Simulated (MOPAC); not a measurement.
**A MOPAC job on CH6BOPSe (SMILES POBC[SeH])**

Aim: the vertical excitations of CH6BOPSe.

The calculation is run with MOPAC 23.2.5.

## 1. The molecule

CH6BOPSe has 11 atoms, charge 0, and is taken as a singlet. SMILES: `POBC[SeH]`. The shape comes from a force field and isn't a relaxed structure. This is one conformer, not always the lowest.

Bond lengths: P1–O2 1.689 Å, O2–B3 1.431 Å, B3–C4 1.661 Å, C4–Se5 1.966 Å, P1–H6 1.483 Å, P1–H7 1.488 Å, B3–H8 1.205 Å, C4–H9 1.065 Å, C4–H10 1.119 Å, Se5–H11 1.544 Å. Some angles: P1–O2–B3 103.6°, O2–B3–C4 123.6°, B3–C4–Se5 106.9°, O2–P1–H6 94.8°, O2–P1–H7 94.4°, O2–B3–H8 122.8°, C4–B3–H8 113.6°, B3–C4–H9 109.1°, B3–C4–H10 104.3°, Se5–C4–H9 114.4°.

## 2. The input as written

input.mop reads:

```
EPS=1.88 SINGLET MECI 1SCF ITRY=79 C.I.=(30,2) PM7 AUX(PRECISION=6) THREADS=1
CH6BOPSe, PM7
POBC[SeH]
P     0.000000  0    0.000000  0    0.000000  0   0   0   0
O     1.689402  1    0.000000  0    0.000000  0   1   0   0
B     1.431166  1  103.588550  1    0.000000  0   2   1   0
C     1.661186  1  123.608500  1  -93.656440  1   3   2   1
Se    1.966493  1  106.947710  1  -57.323190  1   4   3   2
H     1.483441  1   94.831530  1 -169.435900  1   1   2   3
H     1.487719  1   91.456050  1   94.568250  1   1   6   2
H     1.204995  1  122.783450  1   88.800180  1   3   2   1
H     1.065461  1  109.071360  1   -3.848150  1   4   3   8
H     1.119398  1  111.339540  1  114.553890  1   4   9   3
H     1.544354  1   91.821550  1 -173.195670  1   5   4   9
```

Started as:

```bash
mopac input.mop
```

input.out:

```text
MOPAC v23.2.5
PM7 CALCULATION RESULTS

 *  PM7        - The PM7 Hamiltonian to be used
 *  SINGLET    - SPIN STATE DEFINED AS A SINGLET
 *  C.I.=(N,M) - 2 DOUBLY FILLED LEVELS USED IN A C.I. INVOLVING 30 M.O.'S
 *  EPS=1.88   - USE COSMO IMPLICIT SOLVATION MODEL
 *  1SCF       - DO 1 SCF AND THEN STOP
 *  THREADS=1  - MULTI-THREADING NOT USED
 *  ITRY=      - DO A MAXIMUM OF    79 ITERATIONS FOR SCF
 *  AUX        - OUTPUT AUXILIARY INFORMATION
 *  MECI       - M.E.C.I. WORKING TO BE PRINTED
 *
 *      Maximum size of open space = 29 M.O.s
 *      Size requested: 30
 *

          Maximum size of open space = 29 M.O.s
 *
 *  Errors detected in keywords.  Job stopped here to avoid wasting time.
 *

 *                                                                            *
 *     Error and normal termination messages reported in this calculation     *
 *                                                                            *
 * Maximum size of open space = 29 M.O.s                                      *
 * JOB ENDED NORMALLY                                                         *
 *                                                                            *

 TOTAL JOB TIME:             0.00 SECONDS

 == MOPAC DONE ==
```

It took 0.02 s on 1 thread of Arm Neoverse N1, shared host.

## 3. What went wrong

The program refused the input.

The log says `Maximum size of open space = 29 M.O.s`. The cause is that the space asked for is larger than the program or the molecule allows.
